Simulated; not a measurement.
# B3C: what a guessed cell relaxes into, part 3 of 3

Where does this trial cell of B3C go when cell and atoms are let free?

DFT PBE, scalar-relativistic, plane waves, PAW. The steps go on from the part before.

### Step 6. Full relaxation

The end of the coarse run is made exact in the group found at a tolerance of 0.06 Å and reduced to its primitive cell.

Contents of input.yaml:

```yaml
crystal:
  lattice:
    - [0.0, 2.3500469955, 2.3500469955]
    - [2.3500469955, 0.0, 2.3500469955]
    - [2.3500469955, 2.3500469955, 0.0]
  atoms:
    - { symbol: B, position: [0.75, 0.75, 0.75] }
    - { symbol: B, position: [0.25, 0.25, 0.25] }
    - { symbol: B, position: [0.5, 0.5, 0.5] }
    - { symbol: C, position: [0.0, 0.0, 0.0] }
basis:
  ecutwfc: 420
kpoints:
  mp_grid: { grid: [16, 16, 16] }
hamiltonian:
  xc: pbe
scf:
  occupations: { method: gaussian, width: 0.1 }
output:
  forces: true
  stress: true
  eigenvalues: true
relax:
  adjacent_minimum: "off"
  f_tol: 0.01
  max_steps: 80
  cell: { stress_tol: 0.05 }
```

Launch:

```sh
> dft run input.yaml --threads 1 --pin off --max-ram 2560MiB --backend cpu --events-out ev --progress --plain --runs-dir out
```

The log of the run:

```text
Warning: RAYON_NUM_THREADS=1 ignored (pool sized by the plan → 1); use --threads N
Engine: dft, aarch64-unknown-linux-gnu
Pseudopotentials: kind: paw
Pseudopotential: B, paw, valence charge 3, recommended cutoff 420 eV (normal), B.paw
Pseudopotential: C, paw, valence charge 4, recommended cutoff 420 eV (normal), C.paw
Functional definition: PBE
  parameter kappa = 0.804
  parameter beta = 0.06672455060314922
  exchange = pbe_x(kappa = kappa, mu = beta*pi^2/3)
  correlation = pbe_c(beta = beta)
Crystal: 4 atoms, lattice volume = 25.957 Å³
Basis set: ecut = 420 eV, 531 PW (Γ), exchange–correlation on 48×48×48 points (8 copies of the dense FFT grid, shifted against one another)
Bands: 11, of which v1, the nominal top of the filled ones, is band 7 counted from 1 (6 counted from 0)
Symmetry: 48 space group operations
Space group: Fm-3m (ITA 225), of the structure as read, at distance tolerance 3.0e-5 Å
k-points: 145 of 4096
Non-local potential: B, projectors of the file, l = 0: 2, l = 1: 2, l = 2: 1
Non-local potential: C, projectors of the file, l = 0: 2, l = 1: 2, l = 2: 1
PAW form: soft (Blöchl's): semilocal exchange-correlation on the pseudo side does not see the compensation charge
PAW one-centre angular grid: B, 110 points (default); XC on 64 Gauss nodes
PAW one-centre angular grid: C, 110 points (default); XC on 64 Gauss nodes
Initial density: superposition of atomic densities (neutral atoms: chi_scale 0, normalization atom), corrected by the library's trained network
Initial wavefunctions: pseudopotential atomic-orbital guess
Functional: x = pbe(κ = 0.804, μ = 0.2195149727645171), c = pbe(β = 0.06672455060314922)
SCF iter   1: F=—  HF=-709.055830 eV  |F-HF|=—  |Δ(HF+E_count)|=         —  Δρ=6.35e-3  dr2=1.00e-2  ethr=1.77e-3  ⟨swp⟩=5.2  Hψ=9161  notcnv=0
preconditioner: auto → none  [metal: Δε(μ)=0.016 eV  Ē_g=10.723 eV  σ=0.100 eV  W_gap=0.09  n_scr=8 (ndim 8)  ℏωp=26.3 eV  f_vac=0.000  D(μ)=1.79/eV (n_scr^D=14)  sad-step TF]
SCF iter   2: F=—  HF=-709.054383 eV  |F-HF|=—  |Δ(HF+E_count)|=   1.45e-3  Δρ=3.75e-3  dr2=3.55e-3  ethr=7.71e-5  ⟨swp⟩=1.0  Hψ=2755  notcnv=0
SCF iter   3: F=—  HF=-709.053553 eV  |F-HF|=—  |Δ(HF+E_count)|=   8.30e-4  Δρ=1.44e-4  dr2=1.89e-6  ethr=2.73e-5  ⟨swp⟩=2.6  Hψ=2437  notcnv=0
SCF iter   4: F=—  HF=-709.053559 eV  |F-HF|=—  |Δ(HF+E_count)|=   6.57e-6  Δρ=2.31e-5  dr2=6.31e-8  ethr=1.45e-8  ⟨swp⟩=2.3  Hψ=2459  notcnv=0
iter 5 did not close the SCF: its close was put off for the readings that it lacked (scf_convergence_deferred on its scf_iter line)
SCF iter   5: F=-709.053559 eV  HF=-709.053559 eV  |F-HF|=1.69e-10  |Δ(HF+E_count)|=   1.92e-8  Δρ=1.62e-6  dr2=4.53e-10  ethr=4.86e-10  ⟨swp⟩=2.5  Hψ=2484  notcnv=0
SCF iter   6: F=-709.053559 eV  HF=-709.053559 eV  |F-HF|=6.82e-13  |Δ(HF+E_count)|=  2.77e-11  Δρ=1.29e-7  dr2=1.33e-12  ethr=3.48e-12  ⟨swp⟩=2.2  Hψ=5407  notcnv=0
SCF 1 converged in 6 iterations: F = -709.053559 eV  dr2 = 1.33e-12
relax step   1: F+E_penalty+E_count = -709.05355936 eV  Δ(F+E_penalty+E_count) = +0.000e0 eV  max|allowed force component| = 6.939e-18 eV/Å  Δτ_max = 0.0000 Å  P = -0.848 GPa  Ω = 25.957 Å³  (6 SCF iters, dr2 threshold 1.00e-7 eV, accepted)
Crystal: 4 atoms, lattice volume = 25.904 Å³
Initial density: handed on by an earlier stage of this run
Initial wavefunctions: those handed on with the density
iter 1 solved again at ethr=2.07e-8 eV; its pass at ethr=3.10e-3 eV (dr2=2.69e-6 eV) is discarded
SCF iter   1: F=—  HF=-709.053893 eV  |F-HF|=—  |Δ(HF+E_count)|=         —  Δρ=9.99e-5  dr2=2.58e-6  ethr=2.07e-8  ⟨swp⟩=1.9  Hψ=10516  notcnv=0
preconditioner: auto → none  [metal: Δε(μ)=0.013 eV  Ē_g=10.740 eV  σ=0.100 eV  W_gap=0.07  n_scr=8 (ndim 8)  ℏωp=26.3 eV  f_vac=0.000  D(μ)=1.84/eV (n_scr^D=14)]
SCF iter   2: F=—  HF=-709.053895 eV  |F-HF|=—  |Δ(HF+E_count)|=   2.53e-6  Δρ=4.37e-5  dr2=4.02e-7  ethr=1.98e-8  ⟨swp⟩=1.6  Hψ=1919  notcnv=0
iter 3 did not close the SCF: its close was put off for the readings that it lacked (scf_convergence_deferred on its scf_iter line)
SCF iter   3: F=-709.053895 eV  HF=-709.053895 eV  |F-HF|=1.29e-10  |Δ(HF+E_count)|=   1.44e-7  Δρ=2.89e-6  dr2=7.93e-10  ethr=3.09e-9  ⟨swp⟩=2.4  Hψ=2311  notcnv=0
iter 4 did not close the SCF: its close was put off for the readings that it lacked (scf_convergence_deferred on its scf_iter line)
SCF iter   4: F=-709.053895 eV  HF=-709.053895 eV  |F-HF|=1.09e-11  |Δ(HF+E_count)|=  1.03e-11  Δρ=4.95e-7  dr2=3.48e-11  ethr=6.10e-12  ⟨swp⟩=2.2  Hψ=2507  notcnv=0
iter 5 did not close the SCF: its close was put off for the readings that it lacked (scf_convergence_deferred on its scf_iter line)
SCF iter   5: F=-709.053895 eV  HF=-709.053895 eV  |F-HF|=1.14e-13  |Δ(HF+E_count)|=  1.48e-12  Δρ=7.86e-8  dr2=5.49e-13  ethr=1.00e-12  ⟨swp⟩=1.1  Hψ=1619  notcnv=0
SCF iter   6: F=-709.053895 eV  HF=-709.053895 eV  |F-HF|=0.00e0  |Δ(HF+E_count)|=    0.00e0  Δρ=8.21e-9  dr2=1.61e-14  ethr=1.00e-12  ⟨swp⟩=1.0  Hψ=3770  notcnv=0
SCF 2 converged in 6 iterations: F = -709.053895 eV  dr2 = 1.61e-14
relax step   2: F+E_penalty+E_count = -709.05389500 eV  Δ(F+E_penalty+E_count) = -3.356e-4 eV  max|allowed force component| = 1.272e-16 eV/Å  Δτ_max = 0.0000 Å  P = -0.438 GPa  Ω = 25.904 Å³  energy of the carried Pulay correction = +1.226e-4 eV  (6 SCF iters, dr2 threshold 4.00e-7 eV, accepted)
Crystal: 4 atoms, lattice volume = 25.848 Å³
iter 1 solved again at ethr=2.40e-8 eV; its pass at ethr=3.10e-3 eV (dr2=3.12e-6 eV) is discarded
SCF iter   1: F=—  HF=-709.054100 eV  |F-HF|=—  |Δ(HF+E_count)|=         —  Δρ=1.07e-4  dr2=2.99e-6  ethr=2.40e-8  ⟨swp⟩=1.8  Hψ=10501  notcnv=0
preconditioner: auto → none  [metal: Δε(μ)=0.004 eV  Ē_g=10.756 eV  σ=0.100 eV  W_gap=0.02  n_scr=8 (ndim 8)  ℏωp=26.3 eV  f_vac=0.000  D(μ)=1.84/eV (n_scr^D=14)]
SCF iter   2: F=—  HF=-709.054103 eV  |F-HF|=—  |Δ(HF+E_count)|=   2.36e-6  Δρ=4.69e-5  dr2=4.66e-7  ethr=2.30e-8  ⟨swp⟩=1.6  Hψ=1905  notcnv=0
iter 3 did not close the SCF: its close was put off for the readings that it lacked (scf_convergence_deferred on its scf_iter line)
SCF iter   3: F=-709.054102 eV  HF=-709.054102 eV  |F-HF|=1.29e-10  |Δ(HF+E_count)|=   1.66e-7  Δρ=3.09e-6  dr2=8.87e-10  ethr=3.59e-9  ⟨swp⟩=2.4  Hψ=2315  notcnv=0
iter 4 did not close the SCF: its close was put off for the readings that it lacked (scf_convergence_deferred on its scf_iter line)
SCF iter   4: F=-709.054102 eV  HF=-709.054102 eV  |F-HF|=1.34e-11  |Δ(HF+E_count)|=  6.59e-11  Δρ=5.26e-7  dr2=4.01e-11  ethr=6.83e-12  ⟨swp⟩=2.2  Hψ=2500  notcnv=0
iter 5 did not close the SCF: its close was put off for the readings that it lacked (scf_convergence_deferred on its scf_iter line)
SCF iter   5: F=-709.054102 eV  HF=-709.054102 eV  |F-HF|=2.27e-13  |Δ(HF+E_count)|=  2.50e-12  Δρ=8.33e-8  dr2=6.00e-13  ethr=1.00e-12  ⟨swp⟩=1.4  Hψ=1774  notcnv=0
SCF iter   6: F=-709.054102 eV  HF=-709.054102 eV  |F-HF|=0.00e0  |Δ(HF+E_count)|=  4.55e-13  Δρ=6.32e-9  dr2=6.99e-15  ethr=1.00e-12  ⟨swp⟩=1.0  Hψ=3770  notcnv=0
SCF 3 converged in 6 iterations: F = -709.054102 eV  dr2 = 6.99e-15
relax step   3: F+E_penalty+E_count = -709.05410246 eV  Δ(F+E_penalty+E_count) = -2.075e-4 eV  max|allowed force component| = 9.078e-17 eV/Å  Δτ_max = 0.0000 Å  P = +0.002 GPa  Ω = 25.848 Å³  energy of the carried Pulay correction = +2.533e-4 eV  (6 SCF iters, dr2 threshold 4.00e-7 eV, accepted)
Initial wavefunctions: pseudopotential atomic-orbital guess (no wavefunctions were taken with the density)
iter 1 solved again at ethr=6.58e-9 eV; its pass at ethr=3.10e-3 eV (dr2=8.55e-7 eV) is discarded
SCF iter   1: F=—  HF=-709.053852 eV  |F-HF|=—  |Δ(HF+E_count)|=         —  Δρ=1.36e-5  dr2=6.58e-9  ethr=6.58e-9  ⟨swp⟩=3.0  Hψ=13832  notcnv=0
preconditioner: auto → none  [metal: Δε(μ)=0.010 eV  Ē_g=10.758 eV  σ=0.100 eV  W_gap=0.06  n_scr=8 (ndim 8)  ℏωp=26.3 eV  f_vac=0.000  D(μ)=1.84/eV (n_scr^D=14)]
SCF iter   2: F=—  HF=-709.053856 eV  |F-HF|=—  |Δ(HF+E_count)|=   3.22e-6  Δρ=6.83e-6  dr2=1.41e-9  ethr=5.06e-11  ⟨swp⟩=2.4  Hψ=2530  notcnv=0
iter 3 did not close the SCF: its close was put off for the readings that it lacked (scf_convergence_deferred on its scf_iter line)
SCF iter   3: F=-709.053856 eV  HF=-709.053856 eV  |F-HF|=2.52e-11  |Δ(HF+E_count)|=   5.80e-9  Δρ=4.72e-7  dr2=9.37e-12  ethr=1.09e-11  ⟨swp⟩=2.0  Hψ=2539  notcnv=0
iter 4 did not close the SCF: its close was put off for the readings that it lacked (scf_convergence_deferred on its scf_iter line)
SCF iter   4: F=-709.053856 eV  HF=-709.053856 eV  |F-HF|=0.00e0  |Δ(HF+E_count)|=  2.66e-11  Δρ=2.88e-8  dr2=1.00e-13  ethr=1.00e-12  ⟨swp⟩=1.0  Hψ=1595  notcnv=0
iter 5 did not close the SCF: its close was put off for the readings that it lacked (scf_convergence_deferred on its scf_iter line)
SCF iter   5: F=-709.053856 eV  HF=-709.053856 eV  |F-HF|=2.27e-13  |Δ(HF+E_count)|=  1.14e-13  Δρ=3.45e-9  dr2=2.56e-15  ethr=1.00e-12  ⟨swp⟩=1.0  Hψ=1595  notcnv=0
iter 6 did not close the SCF: its close was put off for the readings that it lacked (scf_convergence_deferred on its scf_iter line)
SCF iter   6: F=-709.053856 eV  HF=-709.053856 eV  |F-HF|=1.14e-13  |Δ(HF+E_count)|=  1.14e-13  Δρ=8.97e-10  dr2=7.22e-17  ethr=1.00e-12  ⟨swp⟩=1.0  Hψ=1595  notcnv=0
SCF iter   7: F=-709.053856 eV  HF=-709.053856 eV  |F-HF|=0.00e0  |Δ(HF+E_count)|=    0.00e0  Δρ=2.03e-10  dr2=1.13e-17  ethr=1.00e-12  ⟨swp⟩=1.0  Hψ=3770  notcnv=0
SCF 4 converged in 7 iterations: F = -709.053856 eV  dr2 = 1.13e-17
relax step   4: F+E_penalty+E_count = -709.05385561 eV  Δ(F+E_penalty+E_count) = +2.469e-4 eV  max|allowed force component| = 8.558e-17 eV/Å  Δτ_max = 0.0000 Å  P = -0.009 GPa  Ω = 25.848 Å³  stress off target by 9.05e-3 GPa  SCF on the basis re-selected at this cell (its energy is not comparable with the rows above)  (7 SCF iters)
basis re-selected at this cell: Δ(F+E_penalty+E_count) = +2.469e-4 eV, ΔP = -0.011 GPa vs the last step (what re-selecting the basis moved, of the pressure what is left beyond the Pulay correction that the steps carried, after the strain that the cell walked since its last selection, with what the two solves' SCF thresholds leave and, on support functions, any second-order correction that the steps lacked; it is no measure of the basis error at this ecutwfc). This SCF's stress stands 9.05e-3 GPa from its target on what of the cell is left free (relax.cell.stress_tol is 5.00e-2 GPa) and its largest allowed force component is 8.56e-17 eV/Å (relax.f_tol is 1.00e-2 eV/Å): within both
SCF converged after 7 iterations
Free energy (F): -709.053856 eV
Harris-Foulkes:  -709.053856 eV  (|F-HF|=0.00e0)
Internal energy: -709.044643 eV  (E = F + TS)
E sigma→0 (E₀):  -709.049249 eV
Entropy (-TS):   -0.009213 eV (-2.303 meV/atom)
Fermi energy:    12.647149 eV
--- Per-component energies (eV) ---
  E_band       = 68.556073
  E_kinetic    = 218.937538
  E_local      = -52.116209  (includes V_loc(G=0)·N_el)
  E_nonlocal   = 64.901615
  E_hartree    = 10.017890
  E_xc         = -142.311950
  E_vxc        = -171.426267  (∫ρ·V_xc dr)
  E_paw        = -332.500992  (= ΣΔE_a)
  E_vpaw       = -11.776378  (= ΣTr[D̂ρ^β])
  E_aug_tail   = -0.000004  (compensation charges beyond the density's cutoff)
  E_ewald      = -475.972529
  E_smearing   = -0.009213  (= −TS)
  E_closure    = 0.000000  (closes the sum)
  Σ components = -709.053856   (vs F -709.053856, Δ=0.00e0)
--- Forces (eV/Å), atoms counted from 1 ---
  atom   1  B      0.00000000     0.00000000     0.00000000
  atom   2  B     -0.00000000    -0.00000000    -0.00000000
  atom   3  B      0.00000000    -0.00000000     0.00000000
  atom   4  C      0.00000000    -0.00000000     0.00000000
  max |Σ_I F_I| component: 2.08e-17 eV/Å
--- Stress (GPa, compression-positive) ---
       -0.009045      -0.000000      -0.000000
       -0.000000      -0.009045      -0.000000
       -0.000000      -0.000000      -0.009045
  P = ⅓ Tr σ = -0.0090 GPa (-0.090 kbar)
--- Band table (eV; the first three rows and the last of 145) ---
  k-point 0: bands = ["-6.0163", "9.3252", "9.3252", "9.3252", "10.3559", "10.7369", "10.7369", "10.7369", "12.8831", "12.8831", "12.8831"]
  k-point 1: bands = ["-5.9523", "8.1246", "9.0679", "9.0679", "10.4306", "11.0738", "11.0738", "11.6706", "12.7604", "12.7604", "12.9772"]
  k-point 2: bands = ["-5.7604", "6.4752", "8.6320", "8.6320", "10.3267", "11.5324", "11.5324", "12.5187", "12.6671", "12.6671", "13.4799"]
  k-point 144: bands = ["-0.7360", "1.4822", "1.4822", "1.6264", "11.0840", "11.8891", "13.2113", "13.2113", "17.6154", "17.6154", "20.0079"]
--- Relaxed structure (3 steps of the walk, 3 accepted, 1 SCFs on fresh bases) ---
  F+E_penalty+E_count = -709.05385561 eV   max|allowed force component| = 8.558e-17 eV/Å   (the final SCF, on the basis selected at the relaxed cell)
  cell:  # Å, volume = 25.8478 Å³
    - [1.041366659223036e-33, 2.346736692253031, 2.346736692253031]
    - [2.346736692253031, -1.8470723619246513e-34, 2.346736692253031]
    - [2.346736692253031, 2.346736692253031, 1.5445346474714752e-33]
  atoms:
    - { symbol: B, position: [0.7500000000000001, 0.7500000000000001, 0.7500000000000001] }
    - { symbol: B, position: [0.25, 0.25, 0.25] }
    - { symbol: B, position: [0.5, 0.5, 0.5] }
    - { symbol: C, position: [3.868216109620794e-37, 1.095105319309884e-35, -2.1195156545473887e-35] }
```

It took 9 s on 1 thread of Arm Neoverse V2, shared host; peak memory 0.33 GiB.

Step by step:

| step | E - E(step 1) (eV/cell) | largest force component (eV/Å) | pressure (GPa) | volume (Å³) |
| --- | --- | --- | --- | --- |
| 1 | 0.0000 | 0.0000 | -0.85 | 25.96 |
| 2 | -0.0003 | 0.0000 | -0.44 | 25.90 |
| 3 | -0.0005 | 0.0000 | 0.00 | 25.85 |
| 4 | -0.0003 | 0.0000 | -0.01 | 25.85 |

Step 1 is the start. Step 4 repeats the geometry before it on a plane-wave basis chosen anew for that cell, so its energy need not be comparable with the rows above.

Lengths and angles in the start's conventional setting:

|  | before | after | change |
| --- | --- | --- | --- |
| a (Å) | 4.700 | 4.693 | -0.1 % |
| b (Å) | 4.700 | 4.693 | -0.1 % |
| c (Å) | 4.700 | 4.693 | -0.1 % |
| volume (Å³/atom) | 6.49 | 6.46 | -0.4 % |
| shortest distance (Å) | 2.035 | 2.032 | -0.1 % |
| space group (0.01 Å) | Fm-3m | Fm-3m | same |

Forces and stress were held to the start's 48 operations: a distortion of lower symmetry was not tested.

### Step 7. Changing settings: ecutwfc 25.7 Ry, mixing.algorithm anderson, mixing.beta 0.3

input.yaml: that of step 6 with these lines changed.

```diff
@@ -11,3 +11,3 @@
 basis:
-  ecutwfc: 420
+  ecutwfc: "25.7 Ry"
 kpoints:
@@ -18,6 +18,7 @@
   occupations: { method: gaussian, width: 0.1 }
+  mixing: { algorithm: anderson, beta: 0.3 }
 output:
   forces: true
+  eigenvalues: true
   stress: true
-  eigenvalues: true
 relax:
```

Launch:

```sh
> dft run input.yaml --threads 1 --pin off --max-ram 2560MiB --backend cpu --events-out ev --progress --plain --runs-dir out
```

The log of the run, shortened:

```text
Warning: basis.ecutwfc = 349.6663132609458 eV is below the records' recommended 420 eV, and the density's cutoff is lower with it unless basis.ecutrho_ratio is high enough to keep the records' density cutoff: compare with a run at a higher cutoff
Warning: RAYON_NUM_THREADS=1 ignored (pool sized by the plan → 1); use --threads N
[...]
Pseudopotentials: kind: paw
Pseudopotential: B, paw, valence charge 3, recommended cutoff 420 eV (normal), B.paw
Pseudopotential: C, paw, valence charge 4, recommended cutoff 420 eV (normal), C.paw
Functional definition: PBE
[...]
  F+E_penalty+E_count = -709.00084689 eV   max|allowed force component| = 7.055e-17 eV/Å   (the final SCF, on the basis selected at the relaxed cell)
  cell:  # Å, volume = 25.8784 Å³
    - [-9.299053960034451e-34, 2.347664176317428, 2.347664176317428]
    - [2.347664176317428, -1.6687343407733056e-33, 2.347664176317428]
    - [2.347664176317428, 2.347664176317428, -2.5476860164477946e-33]
  atoms:
    - { symbol: B, position: [0.7500000000000002, 0.7500000000000002, 0.7500000000000002] }
    - { symbol: B, position: [0.25, 0.25, 0.25] }
    - { symbol: B, position: [0.5, 0.5, 0.5] }
    - { symbol: C, position: [3.105243828688685e-35, -5.495534610909528e-36, -5.298122202556468e-35] }
```

It took 7.3 s on 1 thread of Arm Neoverse V2, shared host; peak memory 0.3 GiB.

| run | ending | energy change | pressure (GPa) | gap (eV) | force (eV/Å) | cycles | time |
| --- | --- | --- | --- | --- | --- | --- | --- |
| step 6 | converged | 0 | 0.0 | 0.00 | 0.00 | - | 9 s |
| variant | converged | +13.3 meV/atom | 0.0 | 0.00 | 0.00 | - | 7.3 s |

Changing the cutoff and mixing moves the energy by +13.3 meV/atom. The lower cutoff gives the higher energy: the smaller basis describes the state less well. The log warns that the cutoff is under what these potentials recommend, so the shift is basis error. The variant is not converged in its settings.

### Step 8. Results

What follows sums up all 3 parts. Changes of volume or cell count from the first structure of part 1.

| quantity | value |
| --- | --- |
| symmetry at the end (tolerance 0.05 Å) | space group Fm-3m (No. 225) |
| conventional cell | a = 4.693 Å, b = 4.693 Å, c = 4.693 Å, α = 90.00°, β = 90.00°, γ = 90.00° |
| volume | 6.46 Å³/atom |
| energy over the elements | +2.41 eV/atom |
| gap on the mesh | none (metal) |

In words: The space group Fm-3m (No. 225) is kept, and the volume per atom shrinks by 28.8 % from the first guess. The formation energy is positive, so the separate elements lie lower. No finished test with a distortion of lower symmetry is shown, so the end may be a saddle point. Other magnetic orders were not searched.
